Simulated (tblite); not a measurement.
# CH5FOSSiSn (SMILES [OH][Sn]1([F])[CH2][SiH2][S]1): levels of theory compared

We compute a comparison of 3 runs (GFN1-xTB, GFN2-xTB, IPEA1-xTB) of CH5FOSSiSn. 

The results are computed with tblite 0.8.0.

6 further runs of the same task are left out: 6 set aside as unsound or not needed.

**1. Starting point**

CH5FOSSiSn has 11 atoms, charge 0, and is taken as a singlet. As SMILES, `[OH][Sn]1([F])[CH2][SiH2][S]1`. The shape comes from a force field and isn't a relaxed structure. This is one conformer, not always the lowest.

Bond lengths: O1–Sn2 1.935 Å, Sn2–F3 1.927 Å, Sn2–C4 2.125 Å, C4–Si5 1.861 Å, Sn2–S6 2.419 Å, Si5–S6 2.175 Å, O1–H7 0.990 Å, C4–H8 1.131 Å, C4–H9 1.042 Å, Si5–H10 1.494 Å, Si5–H11 1.497 Å. Some angles: O1–Sn2–F3 113.8°, O1–Sn2–C4 114.3°, O1–Sn2–S6 113.9°, F3–Sn2–C4 113.4°, F3–Sn2–S6 114.0°, C4–Sn2–S6 84.2°, Sn2–C4–Si5 96.7°, C4–Si5–S6 98.1°, Sn2–S6–Si5 80.8°, Sn2–O1–H7 105.2°.

**2. Energy and gradient at GFN1-xTB (run 1)**

The input, xtb_job.py:

```python
import json
import numpy as np
from ase.io.zmatrix import parse_zmatrix
from tblite.ase import TBLite
from ase.units import Hartree
from ase.units import Debye

mol = parse_zmatrix("""
O
Sn 1 1.934859
F 2 1.926532 1 113.78556
C 2 2.125256 3 113.44957 1 132.8964
Si 4 1.861059 2 96.69632 3 116.32228
S 5 2.175015 4 98.12432 2 -2.99447
H 1 0.990313 2 105.17659 3 -178.09258
H 4 1.130624 5 108.7223 6 -115.4155
H 4 1.041827 8 113.1801 5 125.15017
H 5 1.494402 4 110.35898 9 2.93927
H 5 1.497413 10 111.68693 4 128.40703
""")
start = mol.get_positions()

mol.calc = TBLite(method="GFN1-xTB", charge=0)
print(f"Energy: {mol.get_potential_energy() / Hartree:.6f} Eh")
print(f"Dipole: {np.linalg.norm(mol.get_dipole_moment()) / Debye:.4f} D")
print("Charges:", np.round(mol.get_charges(), 4))
print("Forces (eV/angstrom):")
for a, F in zip(mol, mol.get_forces()):
    print(f"{a.symbol:<2} {F[0]:11.6f} {F[1]:11.6f} {F[2]:11.6f}")
json.dump(dict(energy=mol.get_potential_energy(), forces=mol.get_forces().tolist(), dipole=mol.get_dipole_moment().tolist(), charges=mol.get_charges().tolist(),
               symbols=mol.get_chemical_symbols(), start=start.tolist(), final=mol.positions.tolist()), open("results.json", "w"))
```

The run is started by

```
$ python xtb_job.py
```

Output:

```text
------------------------------------------------------------
  cycle        total energy    energy error   density error
------------------------------------------------------------
      1     -22.49303723090  -2.2591199E+01   5.4400854E-01
      2     -22.67476303075  -1.8172580E-01   3.2474406E-01
      3     -22.68448644789  -9.7234171E-03   1.8515122E-01
      4     -22.74099031097  -5.6503863E-02   6.0881653E-02
      5     -22.74593864503  -4.9483341E-03   1.4129771E-02
      6     -22.74607133303  -1.3268800E-04   3.0742123E-03
      7     -22.74608548610  -1.4153064E-05   1.1637948E-03
      8     -22.74608786889  -2.3827881E-06   4.3878058E-04
      9     -22.74608879595  -9.2706740E-07   1.6011607E-04
     10     -22.74608882569  -2.9735048E-08   4.6824333E-05
     11     -22.74608883143  -5.7459388E-09   6.3648850E-06
------------------------------------------------------------

 total:                                   0.006 sec
Energy: -22.746089 Eh
Dipole: 6.6739 D
Charges: [-0.5674  0.6194 -0.3204 -0.1763  0.2913 -0.1805  0.3326  0.0563  0.0716
 -0.0613 -0.0654]
Forces (eV/angstrom):
O    -0.919753   -1.614006    0.058123
Sn    0.980548   -0.163461    0.272709
F    -0.170780   -0.022424    0.024907
C    -1.823359   -1.579709   -0.821665
Si    0.188582   -0.066321    2.143492
S     0.318033   -0.622120   -0.444216
H     0.165394    1.685120   -0.016799
H     0.851880    0.942557    0.143357
H     0.705314    0.923712   -1.358182
H    -0.696123   -0.139375    0.043158
H     0.400264    0.656027   -0.044883
```

Wall time 0.48 s (1 thread of Arm Neoverse V2, shared host).

**3. Energy and one-electron properties at GFN2-xTB (run 2)**

The input, run.py:

```python
import json
import numpy as np
from tblite.interface import Calculator
from tblite.interface import symbols_to_numbers

geometry = """
O     -1.430500     0.378700    -2.355600
Sn     0.154900     0.603100    -1.269400
F      1.730600     1.059600    -2.279500
C      0.475700    -0.955000     0.139900
Si     0.134500     0.057200     1.663900
S     -0.186100     1.976700     0.692600
H     -2.158500     0.181000    -1.714000
H     -0.344700    -1.724300     0.024000
H      1.430200    -1.372300     0.153800
H      1.344200     0.101500     2.540200
H     -1.084800    -0.363200     2.424700
"""
lines = [l.split() for l in geometry.strip().splitlines()]
symbols = [l[0] for l in lines]
numbers = np.array(symbols_to_numbers(symbols))
positions = np.array([l[1:4] for l in lines], float) / 0.5291772

tb = Calculator("GFN2-xTB", numbers, positions, charge=0, uhf=0)
tb.add("bond-orders")
tb.add("molecular-multipoles")
sp = tb.singlepoint()

thr = 0.3
print(f"Total energy: {sp.get('energy') * 627.5095:.8f} kcal/mol")
eps = np.atleast_2d(sp.get("orbital-energies")) * 27.211386
occ = np.atleast_2d(sp.get("orbital-occupations"))
filled = occ.sum(axis=0) if eps.shape[0] == 1 else occ[0]
homo = np.nonzero(filled > 0.5)[0].max()
print("  MO   occupation   energy/eV")
for i in range(max(0, homo - 4), min(eps.shape[1], homo + 5)):
    print(f"{i + 1:4d} {filled[i]:10.4f} {eps[0, i]:12.4f}")
mu = sp.get("dipole") * 2.541746
print(f"|mu|: {np.linalg.norm(mu):.4f} D, components " + " ".join(f"{c:.4f}" for c in mu))
q = sp.get("charges")
print("atom     charge    atomic energy/Eh")
for i, (s, e) in enumerate(zip(symbols, sp.get("energies"))):
    print(f"{s:<2}{i + 1:<3} {q[i]:9.4f} {e:14.6f}")
bo = sp.get("bond-orders")
bo = bo[..., 0] if bo.ndim == 3 else bo
print("Wiberg-Mayer bond orders above {}:".format(thr))
for i in range(len(symbols)):
    for k in range(i):
        if bo[i, k] > thr:
            print(f"  {symbols[k]}{k + 1}-{symbols[i]}{i + 1}  {bo[i, k]:.3f}")
print("traceless quadrupole (xx xy yy xz yz zz, e bohr^2):", np.round(sp.get("quadrupole"), 4))
out = {k: np.asarray(sp.get(k)).tolist() for k in ("energy", "gradient", "charges", "dipole", "orbital-energies", "orbital-occupations", "bond-orders", "energies", "quadrupole")}
out.update(symbols=symbols, positions=(positions * 0.529177210903).tolist())
json.dump(out, open("results.json", "w"))
```

The run is started by

```
$ python run.py
```

Output:

```text
------------------------------------------------------------
  cycle        total energy    energy error   density error
------------------------------------------------------------
      1     -20.07288438076  -2.0170459E+01   3.7304963E-01
      2     -19.97222635943   1.0065802E-01   2.5724223E-01
      3     -20.18664431909  -2.1441796E-01   3.2791981E-01
[... 12 lines of this table left out ...]
     16     -20.59504811298  -1.5426593E-09   1.0598459E-05
------------------------------------------------------------

 total:                                   0.006 sec
Total energy: -12923.58834385 kcal/mol
  MO   occupation   energy/eV
  14     2.0000     -12.7775
  15     2.0000     -12.2203
  16     2.0000     -12.0229
[... 6 lines of this table left out ...]
|mu|: 6.3891 D, components -1.6673 -4.7240 3.9654
atom     charge    atomic energy/Eh
O 1     -0.4637      -4.112073
Sn2      0.4972      -2.205358
F 3     -0.2769      -4.743153
[... 7 lines of this table left out ...]
H 11    -0.0659      -0.495017
Wiberg-Mayer bond orders above 0.3:
  O1-Sn2  0.906
  Sn2-F3  0.877
  Sn2-C4  0.533
  C4-Si5  0.867
  Sn2-S6  0.621
  Si5-S6  0.969
  O1-H7  0.872
  C4-H8  0.962
  C4-H9  0.975
  Si5-H10  0.878
  Si5-H11  0.875
traceless quadrupole (xx xy yy xz yz zz, e bohr^2): [ 5.496  -2.3079 -0.5376  9.0095  2.5445 -4.9583]
```

Wall time 0.12 s (1 thread of Arm Neoverse V2, shared host).

Atomic charges (e):

| atom | Mulliken |
| --- | --- |
| O1 | -0.464 |
| Sn2 | +0.497 |
| F3 | -0.277 |
| C4 | -0.209 |
| Si5 | +0.511 |
| S6 | -0.364 |
| H7 | +0.327 |
| H8 | +0.045 |
| H9 | +0.066 |
| H10 | -0.066 |
| H11 | -0.066 |

**4. The response to a field at IPEA1-xTB (run 3)**

The input, calc.py:

```python
import json
import numpy as np
from tblite.interface import Calculator
from tblite.library import ffi

symbols = ["O", "Sn", "F", "C", "Si", "S", "H", "H", "H", "H", "H"]
numbers = np.array([8, 50, 9, 6, 14, 16, 1, 1, 1, 1, 1])
positions = np.array([  # bohr
    [-2.703253, 0.715639, -4.451439],
    [0.292719, 1.139694, -2.398818],
    [3.270360, 2.002354, -4.307631],
    [0.898943, -1.804688, 0.264373],
    [0.254168, 0.108092, 3.144315],
    [-0.351678, 3.735422, 1.308824],
    [-4.078974, 0.342040, -3.238991],
    [-0.651389, -3.258455, 0.045353],
    [2.702686, -2.593271, 0.290640],
    [2.540170, 0.191807, 4.800282],
    [-2.049975, -0.686349, 4.582019],
])

def dipole(field):
    calculator = Calculator("IPEA1-xTB", numbers, positions, charge=0, uhf=0)
    calculator.set("verbosity", 0)
    calculator.set("accuracy", 0.01)
    calculator.add("electric-field", ffi.new("double[3]", list(field)))
    return calculator.singlepoint()

F = 0.001  # field step, atomic units
wfn = dipole([0.0, 0.0, 0.0])
alpha = np.array([(dipole(F * v).get('dipole') - dipole(-F * v).get('dipole')) / (2 * F) for v in np.eye(3)])
print(f"E = {wfn.get('energy'):.8f} Eh")
print("polarizability tensor (bohr^3)")
for row in alpha:
    print("".join(f"{v:12.4f}" for v in row))
w = np.linalg.eigvalsh((alpha + alpha.T) / 2)
print("principal values", np.round(w, 3), " isotropic %.3f" % w.mean())
out = {k: np.asarray(wfn.get(k)).tolist() for k in ("energy", "gradient", "charges", "dipole", "orbital-energies", "orbital-occupations")}
out.update(symbols=symbols, positions=(positions * 0.529177210903).tolist(), alpha=alpha.tolist())
json.dump(out, open("results.json", "w"))
```

The run is started by

```
$ python calc.py
```

Output:

```text
E = -23.48027050 Eh
polarizability tensor (bohr^3)
     90.1297     -2.8683      5.2950
     -2.8687     99.7819     -5.7168
      5.2959     -5.7174    131.9556
principal values [ 89.009  99.167 133.691]  isotropic 107.289
```

Wall time 0.16 s (1 thread of Arm Neoverse V2, shared host).

**5. The series**

| run | level | task | accuracy | energy (Eh) | dipole moment (D) | largest force (eV/Å) | wall time |
| --- | --- | --- | --- | --- | --- | --- | --- |
| 1 | GFN1-xTB | gradient | – | -22.746089 | 6.67 | 2.549 | 0.48 s |
| 2 | GFN2-xTB | properties | – | -20.595048 | 6.39 | 2.370 | 0.12 s |
| 3 | IPEA1-xTB | polarizability | 0.01 | -23.480271 | 6.90 | 2.998 | 0.16 s |

**6. What came out**

| quantity | value |
| --- | --- |
| run 3: total energy | -23.48027 Eh |
| run 3: dipole moment | 6.90 D |
| run 3: HOMO energy | -11.67 eV |
| run 3: LUMO energy | -8.54 eV |
| run 3: HOMO–LUMO gap | 3.13 eV |
| run 3: largest force on an atom | 2.998 eV/Å |
| run 3: mean static polarisability | 107.3 bohr³ |

What this shows: The dipole moment (its size) runs from 6.39 D (GFN2-xTB) to 6.90 D (IPEA1-xTB). Force-field and semi-empirical energies have zeros of their own, so their totals don't compare. All runs together took 0.76 s, the longest 0.48 s.
